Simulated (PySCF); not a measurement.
# C12H14Cl2Nb radical: open-shell or spin-flip excitations

Programs: PySCF 2.14.0, with routines of our own; each step states its level. All values are computed. Atoms count from 0.

## (1) The system as given

29 atoms, charge 0, multiplicity 2; geometry from: GFN2-xTB.

## (2) Open-shell or spin-flip excitations: unrestricted TDDFT B3LYP/def2-SVP Nb:def2-TZVP

What the job is given:

```
{"job": {"kind": "uabs", "xc": "B3LYP", "basis": {"default": "def2-SVP", "Nb": "def2-TZVP"}, "nstates": 15, "tda": false, "pol": false}, "charge": 0, "multiplicity": 2}
Nb     0.115320     0.054930     0.014440
C      0.321210     0.161830     2.411990
C      1.621290     0.206970     3.155040
C     -0.460700     1.285540     2.012280
C     -1.697770     0.809270     1.531350
C     -1.700930    -0.601080     1.635880
C     -0.468510    -1.001640     2.181610
H      2.211580    -0.683490     2.935460
H      1.440740     0.250160     4.230930
H      2.194760     1.086060     2.860360
H     -0.199320     2.321880     2.185980
H     -2.545320     1.423020     1.259210
H     -2.543950    -1.249650     1.444060
H     -0.195880    -2.007840     2.473270
C      0.283590    -0.327360    -2.432040
C      1.461220    -0.902940    -3.153750
C     -0.813390    -1.060040    -1.890510
C     -1.786450    -0.127980    -1.456040
C     -1.292740     1.175560    -1.705440
C     -0.031710     1.049660    -2.319100
H      2.314300    -0.228260    -3.084850
H      1.218300    -1.052710    -4.207740
H      1.740630    -1.863470    -2.721980
H     -0.949650    -2.130920    -1.975120
H     -2.797490    -0.369190    -1.156320
H     -1.843490     2.097470    -1.581310
H      0.574040     1.862130    -2.699730
Cl     2.040750     1.485170    -0.020670
Cl     1.789580    -1.663080     0.072730
```

Level: unrestricted TDDFT B3LYP/def2-SVP Nb:def2-TZVP, vertical, gas phase, core orbitals frozen in the response.

Launch:

```
$ OMP_NUM_THREADS=4 python excited_run.py task.json out
```

The driver reads the jobs from task.json and runs them one after another.

**Question.** How long does this first job take on 4 threads of Arm Neoverse V1, shared host, and how much memory does it need?

About 10 min, with a peak of 2.4 GiB.
